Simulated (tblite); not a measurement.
# InH2S2Br (SMILES [SH][In]([SH])[Br]) at GFN1-xTB

Aim: the vertical ionisation energy of InH2S2Br at GFN1-xTB, from 2 runs. The job is set up through an ASE script.

The calculation is run with tblite 0.8.0.

### 1 The system as given

InH2S2Br has 6 atoms, charge 0, and is taken as a singlet. SMILES: `[SH][In]([SH])[Br]`. The shape is that of a PBE0-D4/def2-TZVP optimisation. This is one conformer, not always the lowest.

Bond lengths: S1–In2 2.364 Å, In2–S3 2.368 Å, In2–Br4 2.459 Å, S1–H5 1.345 Å, S3–H6 1.344 Å. Angles: S1–In2–S3 124.3°, S1–In2–Br4 117.5°, S3–In2–Br4 118.2°, In2–S1–H5 93.0°, In2–S3–H6 92.4°.

### 2 Energy and gradient at GFN1-xTB

The input, calc.py:

```python
"""GFN1-xTB energy and gradient with ASE"""
import json
import numpy as np
from ase import Atoms
from ase.units import Bohr
from tblite.ase import TBLite
from ase.units import kcal, mol as mol_
from ase.units import Debye

atoms = Atoms(["S", "In", "S", "Br", "H", "H"], positions=Bohr * np.array([
    [-2.600452, 3.307210, -1.799208],
    [-0.440495, -0.372654, -0.473376],
    [2.854053, -0.409126, 2.555099],
    [-1.714926, -4.415723, -2.376709],
    [-1.239849, 4.816345, -0.273254],
    [3.141670, -2.926052, 2.367449],
]))
start = atoms.get_positions()

atoms.calc = TBLite(
    method="GFN1-xTB",
    multiplicity=1,
    accuracy=0.1,
    spin_polarization=1.0,
)
print(f"Potential energy: {atoms.get_potential_energy() / (kcal / mol_):.6f} kcal/mol")
print(f"Dipole: {np.linalg.norm(atoms.get_dipole_moment()) / Debye:.4f} D")
for a, q in zip(atoms, atoms.get_charges()):
    print(f"{a.symbol}{a.index + 1} {q:+.4f}")
print("Forces (eV/angstrom):")
for a, F in zip(atoms, atoms.get_forces()):
    print(f"{a.symbol:<2} {F[0]:11.6f} {F[1]:11.6f} {F[2]:11.6f}")
json.dump(dict(energy=atoms.get_potential_energy(), forces=atoms.get_forces().tolist(), dipole=atoms.get_dipole_moment().tolist(), charges=atoms.get_charges().tolist(),
               symbols=atoms.get_chemical_symbols(), start=start.tolist(), final=atoms.positions.tolist()), open("results.json", "w"))
```

Run with:

```sh
$ python calc.py
```

The program printed:

```text
------------------------------------------------------------
  cycle        total energy    energy error   density error
------------------------------------------------------------
      1     -13.93451652112  -1.3983347E+01   2.0420465E-01
      2     -13.97278747389  -3.8270953E-02   7.4787340E-02
      3     -13.97313351509  -3.4604120E-04   2.9862950E-02
      4     -13.97289882064   2.3469446E-04   1.0922788E-02
      5     -13.97338649928  -4.8767865E-04   1.2934845E-03
      6     -13.97339234047  -5.8411869E-06   6.0320184E-04
      7     -13.97339275860  -4.1813146E-07   3.9079329E-04
      8     -13.97339349679  -7.3819111E-07   4.3427115E-06
      9     -13.97339349665   1.4226131E-10   6.1427526E-06
     10     -13.97339349681  -1.5892709E-10   6.4104204E-08
------------------------------------------------------------

 total:                                   0.010 sec
Potential energy: -8768.436802 kcal/mol
Dipole: 2.0049 D
S1 -0.2157
In2 +0.3100
S3 -0.2253
Br4 -0.1318
H5 +0.1310
H6 +0.1317
Forces (eV/angstrom):
S     0.003958    0.798175    0.147687
In    0.197693    0.843715    0.334266
S     0.471960   -0.502738    0.344483
Br   -0.431960   -1.403933   -0.651163
H    -0.283299   -0.184874   -0.294402
H     0.041647    0.449655    0.119129
```

Run time: 0.23 s. Hardware: 1 thread of Intel Xeon at 2.70GHz, shared host.

### 3 The doublet cation

The input, molecule.xyz:

```xyz
6

S     -1.376100     1.750100    -0.952100
In    -0.233100    -0.197200    -0.250500
S      1.510300    -0.216500     1.352100
Br    -0.907500    -2.336700    -1.257700
H     -0.656100     2.548700    -0.144600
H      1.662500    -1.548400     1.252800
```

The input, xtb_job.py:

```python
import json
import numpy as np
from ase.io import read
from tblite.ase import TBLite
from ase.units import kcal, mol as mol_
from ase.units import Debye

system = read("molecule.xyz")
start = system.get_positions()

system.calc = TBLite(
    method="GFN1-xTB",
    charge=1,
    multiplicity=2,
    accuracy=0.1,
    spin_polarization=1.0,
    verbosity=0,
)
print(f"E: {system.get_potential_energy() / (kcal / mol_):.6f} kcal/mol")
print(f"Dipole: {np.linalg.norm(system.get_dipole_moment()) / Debye:.4f} D")
print("Charges:", np.round(system.get_charges(), 4))
print("Forces (eV/angstrom):")
for a, F in zip(system, system.get_forces()):
    print(f"{a.symbol:<2} {F[0]:11.6f} {F[1]:11.6f} {F[2]:11.6f}")
json.dump(dict(energy=system.get_potential_energy(), forces=system.get_forces().tolist(), dipole=system.get_dipole_moment().tolist(), charges=system.get_charges().tolist(),
               symbols=system.get_chemical_symbols(), start=start.tolist(), final=system.positions.tolist()), open("results.json", "w"))
```

Run with:

```sh
$ python xtb_job.py
```

The program printed:

```text
E: -8449.534604 kcal/mol
Dipole: 1.3440 D
Charges: [-0.0166  0.6283 -0.0326  0.0124  0.2031  0.2053]
Forces (eV/angstrom):
S     0.075896    0.873603    0.227601
In    0.101024    0.516227    0.186079
S     0.468844   -0.559249    0.331413
Br   -0.373048   -1.192718   -0.558804
H    -0.359560   -0.135818   -0.355803
H     0.086844    0.497956    0.169514
```

Run time: 0.79 s. Hardware: 1 thread of Intel Xeon at 2.70GHz, shared host.

### 4 Outcome

Level: GFN1-xTB.

```
                                          quantity         value
                    singlet InH2S2Br: total energy  -13.97339 Eh
                   singlet InH2S2Br: dipole moment        2.00 D
        singlet InH2S2Br: largest force on an atom    1.607 eV/Å
                      doublet cation: total energy  -13.46519 Eh
          doublet cation: largest force on an atom    1.369 eV/Å
vertical ionisation energy (to the doublet cation)     13.829 eV
```

What this shows: Removing an electron at fixed nuclei costs 13.83 eV (319 kcal/mol). The largest force (singlet InH2S2Br) is 1.61 eV/Å: the shape isn't a stationary point for this species at this level. xTB total energies overstate such differences by several eV unless an empirical shift is taken off; none is applied here. Mulliken charges (singlet InH2S2Br) run from -0.23 on S3 to +0.31 on In2.
